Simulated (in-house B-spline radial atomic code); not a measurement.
# Cn¹⁰⁺: ionisation energy by several methods

One table from this session's results is given with a row withheld; the runs are named, their logs left out.

The numbers are computed with in-house B-spline radial atomic code version 1 (scalar-relativistic (X2C), several functionals, spin-polarised; spherical all-electron atom at the radial basis limit), except any that are marked as measured or tabulated.

### Starting point

- element: copernicium (Z = 112)
- charge: +10
- electrons: 102
- configuration: [Rn] 5f14 6d2
- nucleus: Fermi, rms radius 6.072 fm

Outer shells as boxes (Hund's rule):

[Rn] 5f14 6d2
```
[Rn] core
5f [↑↓][↑↓][↑↓][↑↓][↑↓][↑↓][↑↓]
6d [↑ ][↑ ][  ][  ][  ]
```

Where spins are not typed, each open shell is filled with up spins first.

The configuration is taken from the isoelectronic series, and need not be the lowest at this charge.

Set-up of the first run:

Input settings:

```ini
Z = 112
electrons = 102.0
configuration = [Rn] 5f14 6d2
hamiltonian = x2c
method = revtpss,revtpss
spin_polarised = True
nucleus = fermi
rms_radius = 6.071585889341805
mass_number = 285
atomic_mass = 285.177227
speed_of_light = 137.035999084
```

Among the steps run: revTPSS, a meta-GGA; LDA (PW92); r2SCAN, a meta-GGA; PBE, a GGA; BLYP, a GGA; Hartree-Fock.

One table of the session follows, with a row left open; its other results are not shown here.

| method | ΔSCF (eV) |
| --- | --- |
| LDA (PW92) | ? |
| PBE | 150.77 |
| BLYP | 150.68 |
| revTPSS | 150.61 |
| r2SCAN | 150.63 |
| Hartree-Fock | 149.58 |

Estimate the missing values for LDA (PW92).

The run gave: ΔSCF (eV): 151.18. In the column «ΔSCF (eV)» it is the highest.

Relativistic terms that a run leaves out are large in so heavy an atom. For the semilocal functionals minus the highest level recovers only 95 % of their own ΔSCF value, a mark of self-interaction.

Members of this set that are not shown: 1 did not converge; 12 used exact exchange with fractional occupations of an open shell, which is unsound here.

Caveats from the session: Meta-GGA runs start from a PBE run whose iterations are not counted.

Cost: 6 timed runs behind this took 0.3 to 0.61 s of wall time each (median 0.41 s), on one thread (processor not recorded).
